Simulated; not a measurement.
# AcP3 (AuCu3 type): from the first guess to the electronic structure, part 2 of 2

Aim: bring AcP3 (AuCu3 type) to zero pressure, then compute its bands, density of states and charges. This structure was made by substitution into a known type, so it needn't be the compound's stable form.

DFT PBEsol, scalar-relativistic, plane waves, PAW. Earlier steps stand in the parts before.

## 11. The electronic structure

The input, input.yaml:

```yaml
crystal:
  lattice:
    - [4.31614092, 0.0, 0.0]
    - [0.0, 4.31614092, 0.0]
    - [0.0, 0.0, 4.31614092]
  atoms:
    - { symbol: Ac, position: [0.0, 0.0, 0.0] }
    - { symbol: P, position: [0.0, 0.5, 0.5] }
    - { symbol: P, position: [0.5, 0.5, 0.0] }
    - { symbol: P, position: [0.5, 0.0, 0.5] }
basis:
  ecutwfc: 600
  ecutrho_ratio: 5
kpoints:
  mp_grid: { grid: [8, 8, 8] }
  band_path:
    path:
      - [[0.0, 0.0, 0.0], [0.0, 0.5, 0.0], [0.5, 0.5, 0.0], [0.0, 0.0, 0.0], [0.5, 0.5, 0.5], [0.0, 0.5, 0.0]]
      - [[0.5, 0.5, 0.5], [0.5, 0.5, 0.0]]
    npoints: 14
hamiltonian:
  xc: pbesol
scf:
  occupations: { method: gaussian, width: 0.05 }
  n_extra_bands: 14
output:
  forces: true
  stress: true
  eigenvalues: true
  populations: true
  hubbard: { sites: [{ species: Ac, l: f }] }
  dos: { projected: true, de: 0.02, nscf_kmesh: { grid: [12, 12, 12] } }
  bader: false
  write_density: true
  write_potential: true
  elf: true
  volumetric_format: npy
```

Command:

```sh
dft run input.yaml --threads 4 --pin off --max-ram 4096MiB --backend cpu --events-out ev --progress --plain --runs-dir out
```

The log of the run:

```text
Warning: RAYON_NUM_THREADS=4 ignored (pool sized by the plan → 4); use --threads N
Ac: projections on atomic orbitals take those of the free atom [Xe 4f14] 5d10 5f0 6s2 6p6 6d1 7s2, of charge +0.00 (hamiltonian.pseudopotentials.projection_atoms); the dataset's partial waves leave at most 8.6e-6 of an orbital's norm unspanned inside its sphere
scf.n_extra_bands = 14 over 18 filled bands (N_el = 36.0): the run solves 32 bands
Engine: dft, aarch64-unknown-linux-gnu
Pseudopotentials: kind: paw
Pseudopotential: Ac, paw, valence charge 21, recommended cutoff 590 eV (normal), Ac.paw
Pseudopotential: P, paw, valence charge 5, recommended cutoff 420 eV (normal), P.paw
Functional definition: PBEsol
  exchange = pbesol_x
  correlation = pbesol_c
Crystal: 4 atoms, lattice volume = 80.406 Å³
Basis set: ecut = 600 eV, 2721 PW (Γ), exchange–correlation on 80×80×80 points (8 copies of the dense FFT grid, shifted against one another)
Bands: 32, of which v1, the nominal top of the filled ones, is band 18 counted from 1 (17 counted from 0)
Symmetry: 48 space group operations
Space group: Pm-3m (ITA 221), of the structure as read, at distance tolerance 4.3e-5 Å
k-points: 35 of 512
Non-local potential: Ac, projectors of the file, l = 0: 3, l = 1: 3, l = 2: 3, l = 3: 3
Non-local potential: P, projectors of the file, l = 0: 2, l = 1: 2, l = 2: 2
PAW form: soft (Blöchl's): semilocal exchange-correlation on the pseudo side does not see the compensation charge
PAW frozen core: Ac, regenerated for the run's functional, and the local potential with it (the file was generated under x = pbe(κ = 0.804, μ = 0.2195149727645171), c = pbe(β = 0.06672455060314922))
PAW frozen core: P, regenerated for the run's functional, and the local potential with it (the file was generated under x = pbe(κ = 0.804, μ = 0.2195149727645171), c = pbe(β = 0.06672455060314922))
PAW one-centre angular grid: Ac, 590 points (default); XC on 64 Gauss nodes
PAW one-centre angular grid: P, 110 points (default); XC on 64 Gauss nodes
Initial density: superposition of atomic densities (chi_scale 0.1, normalization cell, long waves kept (reshape's long-wave potential 0.00 eV rms))
Initial wavefunctions: pseudopotential atomic-orbital guess
Functional: x = pbesol(κ = 0.804, μ = 0.12345679012345678), c = pbesol(β = 0.046)
SCF iter   1: F=—  HF=-18081.716983 eV  |F-HF|=—  |Δ(HF+E_count)|=         —  Δρ=4.80e-2  dr2=5.03e0  ethr=3.10e-3  ⟨swp⟩=9.3  Hψ=7241  notcnv=0  defer=56
preconditioner: auto → Resta (q_TF=auto, 2.386 Å⁻¹)  ε∞=4.1  [insulator: Δε(μ)=0.167 eV  Ē_g=11.608 eV  σ=0.050 eV  W_gap=0.67  n_scr=18 (ndim 8)  ℏωp=20.3 eV  f_vac=0.000  D(μ)=3.34/eV (n_scr^D=26)  ε∞_Penn≈4.1]
SCF iter   2: F=—  HF=-18080.363579 eV  |F-HF|=—  |Δ(HF+E_count)|=    1.35e0  Δρ=1.95e-2  dr2=7.87e-1  ethr=3.10e-3  ⟨swp⟩=3.0  Hψ=1961  notcnv=0  defer=281
SCF iter   3: F=—  HF=-18080.103394 eV  |F-HF|=—  |Δ(HF+E_count)|=   2.60e-1  Δρ=2.67e-3  dr2=8.02e-3  ethr=2.18e-3  ⟨swp⟩=3.1  Hψ=1472  notcnv=0  defer=281
SCF iter   4: F=—  HF=-18080.101814 eV  |F-HF|=—  |Δ(HF+E_count)|=   1.58e-3  Δρ=8.37e-4  dr2=5.06e-4  ethr=2.23e-5  ⟨swp⟩=2.5  Hψ=1873  notcnv=0  defer=282
SCF iter   5: F=—  HF=-18080.101806 eV  |F-HF|=—  |Δ(HF+E_count)|=   8.04e-6  Δρ=1.01e-4  dr2=9.17e-6  ethr=1.41e-6  ⟨swp⟩=2.4  Hψ=1169  notcnv=0  defer=282
SCF iter   6: F=—  HF=-18080.101804 eV  |F-HF|=—  |Δ(HF+E_count)|=   2.31e-6  Δρ=1.80e-5  dr2=1.29e-7  ethr=2.55e-8  ⟨swp⟩=2.6  Hψ=1359  notcnv=0  defer=282
SCF iter   7: F=-18080.101804 eV  HF=-18080.101804 eV  |F-HF|=9.06e-10  |Δ(HF+E_count)|=   3.87e-8  Δρ=2.79e-6  dr2=4.49e-9  ethr=2.78e-10  ⟨swp⟩=19.0  Hψ=10735  notcnv=0
SCF 1 converged in 7 iterations: F = -18080.101804 eV  dr2 = 4.49e-9
NSCF: frozen V_eff on 86 k-points
NSCF: frozen V_eff on 84 k-points
SCF converged after 7 iterations
Free energy (F): -18080.101804 eV
Harris-Foulkes:  -18080.101804 eV  (|F-HF|=9.06e-10)
Internal energy: -18080.099716 eV  (E = F + TS)
E sigma→0 (E₀):  -18080.100760 eV
Entropy (-TS):   -0.002088 eV (-0.522 meV/atom)
Fermi energy:    12.220887 eV
--- Per-component energies (eV) ---
  E_band       = -525.915227
  E_kinetic    = 608.011057
  E_local      = -3569.462318  (includes V_loc(G=0)·N_el)
  E_nonlocal   = 737.221851
  E_hartree    = 1283.008893
  E_xc         = -797.477719
  E_vxc        = -407.030622  (∫ρ·V_xc dr)
  E_paw        = -13141.644423  (= ΣΔE_a)
  E_vpaw       = -460.674920  (= ΣTr[D̂ρ^β])
  E_aug_tail   = 0.000649  (compensation charges beyond the density's cutoff)
  E_ewald      = -3200.133803
  E_core_change = 0.376097  (= ΣΔE_core)
  E_smearing   = -0.002088  (= −TS)
  E_closure    = -0.000000  (closes the sum)
  Σ components = -18080.101804   (vs F -18080.101804, Δ=0.00e0)
--- Forces (eV/Å), atoms counted from 1 ---
  atom   1  Ac    -0.00000000    -0.00000000    -0.00000000
  atom   2  P      0.00000000     0.00000000     0.00000000
  atom   3  P      0.00000000     0.00000000     0.00000000
  atom   4  P     -0.00000000    -0.00000000     0.00000000
  max |Σ_I F_I| component: 1.15e-30 eV/Å
--- Stress (GPa, compression-positive) ---
        0.028466       0.000000       0.000000
        0.000000       0.028466       0.000000
        0.000000       0.000000       0.028466
  P = ⅓ Tr σ = 0.0285 GPa (0.285 kbar)
--- Band table (eV; the first three rows and the last of 35) ---
  k-point 0: bands = ["-60.4698", "-60.4698", "-60.4666", "-60.4666", "-60.4666", "-21.5683", "-1.6492", "-1.6492", "-1.6492", "-0.3464", "3.9156", "3.9156", "8.9444", "8.9444", "8.9444", "11.5997", "11.5997", "11.5997", "14.1879", "14.1879", "14.6147", "14.6147", "14.6147", "14.8729", "15.4108", "15.4108", "15.4108", "18.6839", "19.7603", "19.7603", "19.7603", "20.6773"]
  k-point 1: bands = ["-60.4698", "-60.4698", "-60.4666", "-60.4666", "-60.4666", "-21.5657", "-1.9542", "-1.6328", "-1.6328", "0.0069", "3.8430", "3.9683", "8.8739", "8.8739", "8.9741", "10.9979", "11.3421", "11.3421", "14.2805", "14.6965", "14.9841", "15.0544", "15.0544", "15.1125", "15.3197", "15.3197", "15.3632", "18.4276", "19.6050", "19.7743", "19.7743", "20.6321"]
  k-point 2: bands = ["-60.4698", "-60.4698", "-60.4666", "-60.4666", "-60.4666", "-21.5594", "-2.4345", "-1.5926", "-1.5926", "0.6590", "3.5513", "4.1052", "8.6569", "8.6569", "9.2861", "10.0585", "11.0559", "11.0559", "13.7565", "14.4835", "14.4835", "14.9294", "15.1589", "16.4916", "16.6163", "16.6163", "16.6889", "17.8402", "19.1241", "19.8169", "19.8169", "20.4819"]
  k-point 34: bands = ["-60.4697", "-60.4697", "-60.4666", "-60.4666", "-60.4666", "-21.5181", "-2.1072", "-2.1072", "-2.1072", "2.2885", "2.2885", "2.2885", "6.3277", "9.7418", "9.7418", "9.7418", "14.3424", "14.3424", "14.3424", "15.4453", "15.4453", "15.6699", "17.8401", "17.8401", "17.9557", "17.9557", "17.9557", "18.3613", "18.3613", "18.3613", "19.2058", "20.5193"]
--- Löwdin populations: 4 sites ---
  site symbol       q [e]
     0     Ac     21.7661
     1      P      4.6996
     2      P      4.6996
     3      P      4.6996
  spilling = 0.003756 (of n_electrons = 36.000000)
--- Occupation matrices: 1 shell (Löwdin-built; ε = 2.00e-2, provisional) ---
  Ac0 f_5F: site group Oh (m-3m)
  Ac0 f_5F -      Tr n = 0.4385  λ = 0.044 0.044 0.044 0.049 0.086 0.086 0.086  [4× z3 0.25 (T1u 0.75) T1u(0.75) | 3× z(x2-y2) 0.33 (T2u 1.00) T2u(1.00)]
  Tr n, λ and their labels are of the run-group-symmetrised matrices; stabiliser: 96 of 96 elements of G0×{1,Θ} (closed), max defect 3.7e-16 at τ = 4.2e-3
```

Run time: 9.5 s. Hardware: 4 threads of Arm Neoverse V2, shared host; peak memory 0.63 GiB.

In short: volume 20.101 Å³/atom, pressure 0.03 GPa, metallic.

Levels next to the Fermi level at the named points, in eV from the Fermi level:

```tsv
point	filled	empty
Γ	-0.62 -0.62 -0.62	1.97 1.97 2.39
X	-1.16 -1.16 -0.64	1.44 1.44 3.23
M	-1.66 -0.54 -0.54	1.89 2.92 4.23
R	-2.48 -2.48 -2.48	2.12 2.12 2.12
```

Bands that cross the Fermi level on the path (counted from 0), with the number of crossings: 16: 3, 17: 3, 18: 8, 19: 2.

States per cell in windows of 1 eV (zero at the Fermi level), total and by projection:

```tsv
from	to	total	P 3p	Ac 6d	Ac 5f
-7	-6	0.00	0.00	0.00	0.00
-6	-5	0.10	0.08	0.00	0.01
-5	-4	1.40	1.01	0.15	0.06
-4	-3	2.56	1.81	0.44	0.07
-3	-2	3.65	2.53	0.65	0.12
-2	-1	1.86	1.34	0.20	0.15
-1	0	2.32	1.71	0.19	0.21
0	1	1.82	1.38	0.14	0.15
1	2	2.03	1.64	0.13	0.14
2	3	2.46	1.79	0.34	0.11
3	4	1.83	0.37	0.87	0.19
4	5	3.00	0.31	1.18	0.70
5	6	3.90	0.34	0.88	1.82
```

Below -7 eV the file holds 4.3 more states, down to its end at -10 eV.

How the shells are filled (orbitals counted by the eigenvalues of the occupation matrices):

```tsv
shell	channel	electrons	over 0.8	0.2 to 0.8	under 0.2
Ac 5f (atom 1)	each spin	0.44	0	0	7
```

Density in a lattice plane of the grid's cell (edges 4.32 and 4.32 Å, at 0.000 of the third edge), which holds Ac and P.

Values in e/Å³, 12 rows by 12 columns:
```
 9.84  7.84  2.05  0.58  0.17  0.09  0.07  0.09  0.17  0.58  2.05  7.84
 3.01  2.05  0.94  0.35  0.18  0.17  0.17  0.17  0.18  0.35  0.94  2.05
 0.80  0.58  0.35  0.24  0.26  0.34  0.39  0.34  0.26  0.24  0.35  0.58
 0.28  0.17  0.18  0.26  0.45  0.64  0.68  0.64  0.45  0.26  0.18  0.17
 0.21  0.09  0.17  0.34  0.64  0.61  0.36  0.61  0.64  0.34  0.17  0.09
 0.24  0.07  0.17  0.39  0.68  0.36  0.03  0.36  0.68  0.39  0.17  0.07
 0.21  0.09  0.17  0.34  0.64  0.61  0.36  0.61  0.64  0.34  0.17  0.09
 0.28  0.17  0.18  0.26  0.45  0.64  0.68  0.64  0.45  0.26  0.18  0.17
 0.80  0.58  0.35  0.24  0.26  0.34  0.39  0.34  0.26  0.24  0.35  0.58
 3.01  2.05  0.94  0.35  0.18  0.17  0.17  0.17  0.18  0.35  0.94  2.05
 9.84  7.84  2.05  0.58  0.17  0.09  0.07  0.09  0.17  0.58  2.05  7.84
43.88  9.84  3.01  0.80  0.28  0.21  0.24  0.21  0.28  0.80  3.01  9.84
```
Columns run along the first of these edges and rows up along the second, over one cell in 12 and 12 even steps from the bottom left corner. Atoms in the plane (fractional): Ac at (0.00, 0.00), P at (0.50, 0.50).

ELF in the same plane.

Ten even steps from '0' (0.00) to '9' (0.86):
```
001477641001110014677410
124677531111211113577642
567776421233433212467776
777764322456765422346777
666532235789998753223566
333222468999999986422233
111123689999899998632111
001135899974347999853110
001247999730003799974210
011257999610001699975211
001247999730003799974210
001135899974347999853110
111123689999899998632111
333222468999999986422233
666532235789998753223566
777764322456765422346777
567776421233433212467776
124677531111211113577642
001477641001110014677410
000367642000000024676300
```
Columns run along the first of these edges and rows up along the second, over one cell in 24 and 20 even steps from the bottom left corner. Atoms in the plane (fractional): Ac at (0.00, 0.00), P at (0.50, 0.50).

Both are smooth fields of the valence electrons: close to the nuclei they are not physical.

The highest ELF values outside the cores: 0.87 beside P, off the lines to its neighbours, 0.8 Å from P; 0.86 in the shell around P, 0.8 Å from P.

## 12. What came out

This closing draws on all 2 parts. Changes of volume or cell count from the first structure of part 1.

```
                     quantity                                                                      value
                  space group                                                            Pm-3m (No. 221)
            conventional cell  a = 4.316 Å, b = 4.316 Å, c = 4.316 Å, α = 90.00°, β = 90.00°, γ = 90.00°
                       volume                                                             20.101 Å³/atom
                     pressure                                                                   0.03 GPa
                          gap                                                               none (metal)
    states at the Fermi level    about 1.9 (mean within 0.5 eV; 2.5 at the level itself) per eV per cell
highest ELF outside the cores                                                   0.87, about 0.8 Å from P
```

In words: Over the 8 runs shown the cell moved from 25.72 to 20.10 Å³/atom, a change of -21.8 %, where the pressure is zero within 0.03 GPa. It comes out metallic; the largest share of the states at the Fermi level is P 3p (76 % of the projected weight). Spin–orbit coupling is left out, though the cell holds Ac; in elements this heavy it can shift levels and gaps by tenths of an eV.
